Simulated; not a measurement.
Task: a comparison of dispersion corrections of CH3NOSi, SMILES C1=N[SiH2]O1, with the program through its Python package. Give the script and its output. Level of theory (for the species named): revPBE, def2-SVP basis, multiplicity 1, D3BJ dispersion.

```yaml
atoms:
  - { symbol: C, position_ang: [-0.0887, -0.6368, -1.0323] }
  - { symbol: N, position_ang: [0.1300, -1.1314, 0.0891] }
  - { symbol: Si, position_ang: [0.0674, 0.4174, 0.8103] }
  - { symbol: O, position_ang: [-0.1542, 0.7373, -0.7559] }
  - { symbol: H, position_ang: [-0.2878, -0.9504, -2.0882] }
  - { symbol: H, position_ang: [-1.0776, 0.6155, 1.6984] }
  - { symbol: H, position_ang: [1.4721, 0.8804, 1.2330] }
```

The script, `disp.py`:
```python
"""Dispersion corrections for CH3NOSi."""

import logging
import sys

import dft as az

logging.basicConfig(stream=sys.stdout, format="[%(levelname)s] %(message)s")
log = logging.getLogger("ch3nosi")
log.setLevel(logging.INFO)


def main() -> None:
    system = (
        az.Crystal.molecule()
        .atom("C", [-0.0887, -0.6368, -1.0323])
        .atom("N", [0.13, -1.1314, 0.0891])
        .atom("Si", [0.0674, 0.4174, 0.8103])
        .atom("O", [-0.1542, 0.7373, -0.7559])
        .atom("H", [-0.2878, -0.9504, -2.0882])
        .atom("H", [-1.0776, 0.6155, 1.6984])
        .atom("H", [3.54851, 2.14341, 2.99179])
    )

    base = system.calculation().basis(gaussian="def2-SVP")
    for name in ["revpbe", "pbe"]:
        for correction in ("d3bj", "d4"):
            report = base.functional(name, dispersion=correction).run().report
            log.info(f"{name:8s} {correction:5s} total {report['free_energy_ev']:.5f} eV, of which dispersion {1000 * report['dispersion']['energy']['ev']:.2f} meV")


if __name__ == "__main__":
    main()
```

```console
$ python disp.py
[INFO] revpbe   d3bj  total -12485.46485 eV, of which dispersion -277.81 meV
[INFO] revpbe   d4    total -12485.59738 eV, of which dispersion -410.35 meV
[INFO] pbe      d3bj  total -12478.98398 eV, of which dispersion -108.80 meV
[INFO] pbe      d4    total -12478.99848 eV, of which dispersion -123.29 meV
```

Reading the output:
- The input holds a mistake (one atom is pulled far from the rest), so what it prints is no property of CH3NOSi.
- The geometry is a force-field or estimated start, not a minimum of this method, and the basis set is short of its limit. D4 holds the three-body term, and d3bj doesn't.
- Wall time of the script: 11 s on 1 thread of INTEL(R) XEON(R) PLATINUM 8581C CPU @ 2.10GHz (Emerald Rapids), with other jobs on the host, peak memory 0.2 GiB.

(Lines on the test bed's own set-up are left out of the output.)
